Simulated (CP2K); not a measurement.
**C4H9Al (SMILES C=[C](C)[AlH][CH3]) at GFN1-xTB**

Aim: the vertical electron affinity of C4H9Al at GFN1-xTB, from 2 runs. 

Program for the calculation: CP2K 2026.2.

1 further run of the same task is left out (it didn't finish).

**1. The system as given**

The species is C4H9Al (14 atoms), meant as a singlet with charge 0. SMILES: `C=[C](C)[AlH][CH3]`. Geometry: a rough force-field guess. This is one conformer, not always the lowest.

Bond lengths: C1–C2 1.319 Å, C2–C3 1.520 Å, C2–Al4 2.028 Å, Al4–C5 1.969 Å, C1–H6 1.162 Å, C1–H7 1.048 Å, C3–H8 1.167 Å, C3–H9 1.046 Å, C3–H10 1.114 Å, Al4–H11 1.610 Å, C5–H12 1.112 Å, C5–H13 1.113 Å, C5–H14 1.098 Å. Some angles: C1–C2–C3 122.9°, C1–C2–Al4 117.6°, C3–C2–Al4 119.4°, C2–Al4–C5 119.6°, C2–C1–H6 116.9°, C2–C1–H7 125.5°, C2–C3–H8 108.0°, C2–C3–H9 109.1°, C2–C3–H10 108.7°, C2–Al4–H11 116.9°.

**2. Energy and forces at GFN1-xTB**

molecule.xyz reads:

```xyz
14

C     -1.319900     0.453900     1.767300
C     -0.656200     0.401500     0.628400
C     -0.969300     1.305000    -0.553000
Al     0.790000    -1.008100     0.447500
C      1.735900    -1.214400    -1.266700
H     -2.147700     1.264100     1.856500
H     -1.160000    -0.168900     2.594400
H      0.004700     1.425700    -1.183500
H     -1.754600     0.888100    -1.104700
H     -1.230400     2.318200    -0.169400
H      0.984200    -2.016400     1.686900
H      2.462600    -2.047700    -1.147000
H      2.247200    -0.245100    -1.462900
H      1.000700    -1.385100    -2.064800
```

calc.inp reads:

```
&FORCE_EVAL
    METHOD QUICKSTEP
    &DFT
        &QS
            METHOD XTB
            EPS_DEFAULT 1.0E-10
            &XTB
                GFN_TYPE TBLITE
                &TBLITE
                    METHOD GFN1
                &END
                CHECK_ATOMIC_CHARGES F
            &END
        &END
        &POISSON
            PERIODIC NONE
            POISSON_SOLVER ANALYTIC
        &END
        &SCF
            SCF_GUESS ATOMIC
            EPS_SCF 1.0E-07
            MAX_SCF 150
            ADDED_MOS 4
            &DIAGONALIZATION
                ALGORITHM STANDARD
            &END
            &MIXING
                METHOD DIRECT_P_MIXING
                ALPHA 0.4
            &END
            &SMEAR ON
                METHOD FERMI_DIRAC
                ELECTRONIC_TEMPERATURE [K] 300
            &END
        &END
        &PRINT
            &MOMENTS
                PERIODIC F
                REFERENCE COM
                MAX_MOMENT 1
            &END
            &MO ON
                ENERGIES T
                OCCUPATION_NUMBERS T
                NDIGITS 6
                &EACH
                    QS_SCF 0
                &END
                ADD_LAST NUMERIC
            &END
            &HIRSHFELD OFF
            &END
        &END
    &END
    &SUBSYS
        &CELL
            ABC 16.6 16.4 16.7
            PERIODIC NONE
        &END
        &TOPOLOGY
            COORD_FILE_NAME molecule.xyz
            COORD_FILE_FORMAT XYZ
            &CENTER_COORDINATES
            &END
        &END
    &END
    &PRINT
        &FORCES ON
        &END
    &END
&END
&GLOBAL
    PROJECT_NAME calc
    RUN_TYPE ENERGY_FORCE
    PRINT_LEVEL MEDIUM
&END
```

The run is started by

```
$ OMP_NUM_THREADS=1 cp2k.psmp -i calc.inp > calc.out 2>&1
```

The program printed:

```text
CP2K| version string:                                       CP2K version 2026.2
[...]
 GLOBAL| Method name                                                        CP2K
[...]
 GLOBAL| Run type                                                   ENERGY_FORCE
[...]
                             - Atoms:                                         14
[...]
                             - Spherical basis functions:                     43
[...]
 Number of electrons:                                                         28
[...]
  *** SCF run converged in    13 steps ***
[...]
  Fermi energy:                                                -0.26725497934829
[...]
 TB_DIPOLE| Moment [Debye]          0.13606743       0.31573004      -0.79519251
 TB_DIPOLE| Derivative [a.u.]       0.00000000       0.00000000       0.00000000
[...]
 ENERGY| Total FORCE_EVAL ( QS ) energy [hartree]            -14.516919158561354
 FORCES| Atomic forces [hartree/bohr]
 FORCES|   Atom     x               y               z               |f|
 FORCES|      1 -4.13624543E-02  5.19410778E-02 -1.51034561E-02   6.80943652E-02
 FORCES|      2  2.17894802E-02 -1.80747732E-02 -1.29806180E-02   3.11444268E-02
 FORCES|      3  5.15062278E-02  2.64303851E-02  2.07031289E-02   6.14823252E-02
 FORCES|      4 -8.70569997E-03  2.17321619E-04  4.87364463E-03   9.97942145E-03
 FORCES|      5  3.89163725E-03  5.37205094E-03  9.34849557E-03   1.14629028E-02
 FORCES|      6  2.07227384E-02 -2.54649958E-02  5.44010726E-03   3.32790124E-02
 FORCES|      7  4.17092405E-03 -1.46546818E-02  2.05027896E-02   2.55444845E-02
 FORCES|      8 -3.21644611E-02 -4.05742341E-03  1.31198327E-02   3.49734935E-02
 FORCES|      9 -2.08424461E-02 -8.87120473E-03 -2.07623009E-02   3.07274954E-02
 FORCES|     10 -8.30651925E-04 -9.99011967E-03 -8.47388817E-03   1.31262811E-02
 FORCES|     11 -4.78669830E-04  3.54347019E-03 -1.61289203E-03   3.92259181E-03
 FORCES|     12 -5.14662976E-03  9.29618613E-03 -1.07178783E-02   1.50923752E-02
 FORCES|     13  4.02615056E-04 -1.22825371E-02 -3.07134178E-03   1.26671211E-02
[...]
```

It took 0.24 s on 1 thread of Arm Neoverse V2, shared host.

**3. The doublet anion at the same level**

molecule.xyz is that of step 2.

gas.inp reads:

```
&GLOBAL
 PROJECT_NAME gas
 RUN_TYPE ENERGY_FORCE
 PRINT_LEVEL MEDIUM
&END GLOBAL

&FORCE_EVAL
 METHOD QS
 &DFT
  CHARGE -1
  MULTIPLICITY 2
  UKS T
  ! Quickstep
  &QS
   METHOD XTB
   EPS_DEFAULT 1.0E-10
   &XTB
    GFN_TYPE TBLITE
    &TBLITE
     METHOD GFN1
    &END TBLITE
    CHECK_ATOMIC_CHARGES F
   &END XTB
  &END QS
  &POISSON
   PERIODIC NONE
   POISSON_SOLVER ANALYTIC
  &END POISSON
  &SCF
   SCF_GUESS ATOMIC
   EPS_SCF 1.0E-07
   MAX_SCF 150
   ADDED_MOS 2
   &DIAGONALIZATION
    ALGORITHM STANDARD
   &END DIAGONALIZATION
   &MIXING
    METHOD DIRECT_P_MIXING
    ALPHA 0.4
   &END MIXING
   &SMEAR ON
    METHOD FERMI_DIRAC
    ELECTRONIC_TEMPERATURE [K] 300
   &END SMEAR
  &END SCF
  ! extra output
  &PRINT
   &MOMENTS
    PERIODIC F
    REFERENCE COM
    MAX_MOMENT 1
   &END MOMENTS
   &MO ON
    ENERGIES T
    OCCUPATION_NUMBERS T
    NDIGITS 6
    &EACH
     QS_SCF 0
    &END EACH
    ADD_LAST NUMERIC
   &END MO
   &HIRSHFELD OFF
   &END HIRSHFELD
  &END PRINT
 &END DFT
 ! structure
 &SUBSYS
  ! vacuum box
  &CELL
   ABC [angstrom] 16.6 16.4 16.7
   PERIODIC NONE
  &END CELL
  &TOPOLOGY
   COORD_FILE_NAME molecule.xyz
   COORD_FILE_FORMAT XYZ
   &CENTER_COORDINATES
   &END CENTER_COORDINATES
  &END TOPOLOGY
 &END SUBSYS
 &PRINT
  &FORCES ON
  &END FORCES
 &END PRINT
&END FORCE_EVAL
```

The run is started by

```
$ OMP_NUM_THREADS=1 cp2k.psmp -i gas.inp -o gas.out
```

The program printed:

```text
CP2K| version string:                                       CP2K version 2026.2
[...]
 GLOBAL| Method name                                                        CP2K
[...]
 GLOBAL| Run type                                                   ENERGY_FORCE
[...]
                             - Atoms:                                         14
[...]
                             - Spherical basis functions:                     43
[...]
 Number of electrons:                                                         15
[...]
  *** SCF run converged in    20 steps ***
[...]
  Fermi energy:                                                -0.02551273004599
[...]
 TB_DIPOLE| Moment [Debye]          0.22725918       0.76374185      -1.83883465
 TB_DIPOLE| Derivative [a.u.]       0.00000000       0.00000000       0.00000000
[...]
 ENERGY| Total FORCE_EVAL ( QS ) energy [hartree]            -14.645650697842733
 FORCES| Atomic forces [hartree/bohr]
 FORCES|   Atom     x               y               z               |f|
 FORCES|      1 -7.73377837E-02  5.69730701E-02  4.64315054E-02   1.06690900E-01
 FORCES|      2  3.79149202E-02 -4.24193312E-02 -8.09082960E-02   9.89095202E-02
 FORCES|      3  5.25560777E-02  2.69824253E-02  2.15907043E-02   6.28995317E-02
 FORCES|      4  8.56837476E-03  4.15172037E-02  2.52161349E-02   4.93249299E-02
 FORCES|      5  9.89636652E-03 -6.40049804E-03 -2.14299517E-02   2.44570496E-02
 FORCES|      6  2.17517060E-02 -1.58604686E-02  1.01408672E-02   2.87667928E-02
 FORCES|      7  9.57852600E-04 -1.77815750E-02  2.05123916E-02   2.71635804E-02
 FORCES|      8 -3.15665493E-02 -3.02281908E-03  1.17344948E-02   3.38124657E-02
 FORCES|      9 -2.16736227E-02 -6.97931516E-03 -2.22822098E-02   3.18583370E-02
 FORCES|     10 -2.89877209E-03 -2.45192258E-03 -9.21009596E-03   9.96196123E-03
 FORCES|     11 -1.95600930E-03 -2.23281611E-02  1.52893161E-02   2.71318252E-02
 FORCES|     12 -4.30957690E-03  9.23559409E-03 -1.15619671E-02   1.54125837E-02
 FORCES|     13 -2.57869405E-04 -1.26198902E-02 -5.98910309E-04   1.26367250E-02
[...]
```

Run time: 0.26 s. Hardware: 1 thread of Arm Neoverse V2, shared host.

**4. Results**

At GFN1-xTB:

| quantity | value |
| --- | --- |
| singlet C4H9Al: total energy | -14.51692 Eh |
| singlet C4H9Al: dipole moment (from atomic charges alone) | 0.87 D |
| singlet C4H9Al: HOMO energy | -10.76 eV |
| singlet C4H9Al: LUMO energy | -6.38 eV |
| singlet C4H9Al: HOMO–LUMO gap | 4.38 eV |
| singlet C4H9Al: largest force on an atom | 3.502 eV/Å |
| doublet anion: total energy | -14.64565 Eh |
| doublet anion: HOMO energy (highest over α and β) | -0.79 eV |
| doublet anion: LUMO energy (lowest over α and β) | -0.59 eV |
| doublet anion: largest force on an atom | 5.486 eV/Å |
| vertical electron affinity (to the doublet anion) | 3.503 eV |

At fixed nuclei the extra electron is bound by 3.50 eV (81 kcal/mol). The largest force (singlet C4H9Al) is 3.50 eV/Å: the shape isn't a stationary point for this species at this level. A minimal valence basis can't be trusted even for the sign of an electron affinity. No empirical shift is applied, and without it xTB methods put this difference several eV too high. The dipole (singlet C4H9Al) comes from point charges on the atoms alone, without atomic dipoles, so it is partial.
